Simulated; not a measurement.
# Li3Ta2H9: one candidate of a structure search

The task: take a trial cell of Li3Ta2H9 to zero force and stress.

Program: an electronic-structure code. Level of theory: DFT PBE, scalar-relativistic, plane waves, PAW. These are calculated values, not measurements.

## 1. The structure to begin with

Symmetry: P-3m1, No. 164, trigonal system. The conventional cell has a = 6.102 Å, b = 6.102 Å, c = 7.689 Å, α = 90.00°, β = 90.00°, γ = 120.00°. Li (site symmetry 3m) is surrounded by 12 H at 3.05 to 3.11 Å. Li (site symmetry -3m) has 12 H at 3.05 to 3.11 Å as nearest neighbours. Ta (site symmetry 3m) is surrounded by 6 H at 2.18 Å. Around H (site symmetry m) lie 1 Ta at 2.18 Å and 4 Li at 3.05 to 3.11 Å. Around H (site symmetry 2/m) lie 2 Ta at 2.18 Å and 4 Li at 3.05 to 3.11 Å.

Structure file:

```xyz
14
Lattice="6.1022 0.0000 0.0000 -3.0511 5.2847 0.0000 0.0000 0.0000 7.6888" Properties=species:S:1:pos:R:3 pbc="T T T"
Li    0.0000    3.5231    6.4074
Li    3.0511    1.7616    1.2815
Li    0.0000    0.0000    3.8444
Ta    0.0000    3.5231    2.5629
Ta    3.0511    1.7616    5.1259
H     3.0511    3.5231    6.4074
H     1.5256    0.8808    6.4074
H     4.5767    0.8808    6.4074
H     0.0000    1.7616    1.2815
H     1.5256    4.4039    1.2815
H    -1.5256    4.4039    1.2815
H     3.0511    0.0000    3.8444
H    -1.5256    2.6423    3.8444
H     1.5256    2.6423    3.8444
```

The cell is invented: perovskite family, AX3 layers stacked ABC|A (P-3m1, No. 164). Its size is a rough estimate.

## 2. A first look at the guess

Input file input.yaml:

```yaml
crystal:
  lattice:
    - [6.10224157, 0.0, 0.0]
    - [-3.05112078, 5.28469622, 0.0]
    - [0.0, 0.0, 7.68882437]
  atoms:
    - { symbol: Li, position: [0.33333333, 0.66666667, 0.83333333] }
    - { symbol: Li, position: [0.66666667, 0.33333333, 0.16666667] }
    - { symbol: Li, position: [0.0, 0.0, 0.5] }
    - { symbol: Ta, position: [0.33333333, 0.66666667, 0.33333333] }
    - { symbol: Ta, position: [0.66666667, 0.33333333, 0.66666667] }
    - { symbol: H, position: [0.83333333, 0.66666667, 0.83333333] }
    - { symbol: H, position: [0.33333333, 0.16666667, 0.83333333] }
    - { symbol: H, position: [0.83333333, 0.16666667, 0.83333333] }
    - { symbol: H, position: [0.16666667, 0.33333333, 0.16666667] }
    - { symbol: H, position: [0.66666667, 0.83333333, 0.16666667] }
    - { symbol: H, position: [0.16666667, 0.83333333, 0.16666667] }
    - { symbol: H, position: [0.5, 0.0, 0.5] }
    - { symbol: H, position: [0.0, 0.5, 0.5] }
    - { symbol: H, position: [0.5, 0.5, 0.5] }
basis:
  ecutwfc: 420
kpoints:
  mp_grid: { grid: [3, 3, 2] }
hamiltonian:
  xc: pbe
scf:
  occupations: { method: gaussian, width: 0.1 }
  lower_state_search: "off"
output:
  forces: true
  stress: true
  eigenvalues: true
```

Run with:

```console
$ dft run input.yaml --threads 1 --pin off --max-ram 2560MiB --backend cpu --events-out ev --progress --plain --runs-dir out
```

Log (excerpt; [...] marks lines left out):

```text
[...]
SCF converged after 8 iterations
Free energy (F): -20612.997589 eV
[...]
E sigma→0 (E₀):  -20612.951892 eV
Entropy (-TS):   -0.091394 eV (-6.528 meV/atom)
Fermi energy:    1.227654 eV
[...]
--- Forces (eV/Å), atoms counted from 1 ---
  atom   1  Li    -0.00000000     0.00000000     0.12271450
  atom   2  Li     0.00000000    -0.00000000    -0.12271450
  atom   3  Li     0.00000000     0.00000000     0.00000000
  atom   4  Ta     0.00000000    -0.00000000    -0.69346972
  atom   5  Ta    -0.00000000     0.00000000     0.69346972
  atom   6  H     -0.00000000    -1.55654676    -1.17945236
  atom   7  H      1.34800904     0.77827338    -1.17945236
  atom   8  H     -1.34800904     0.77827338    -1.17945236
[...]
--- Stress (GPa, compression-positive) ---
      -12.397490      -0.000000       0.000000
       -0.000000     -12.397490      -0.000000
        0.000000      -0.000000     -13.337693
  P = ⅓ Tr σ = -12.7109 GPa (-127.109 kbar)
--- Band table (eV; the first three rows and the last of 6) ---
[...]
```

Wall time 4.1 s (1 thread of Arm Neoverse V1, shared host); peak memory 0.43 GiB.

From the probe: pressure -12.7 GPa, largest force 1.95 eV/Å, gap on this mesh none (metal). A guess like this is first relaxed loosely on the coarse mesh.

[end of part 1 of 4]
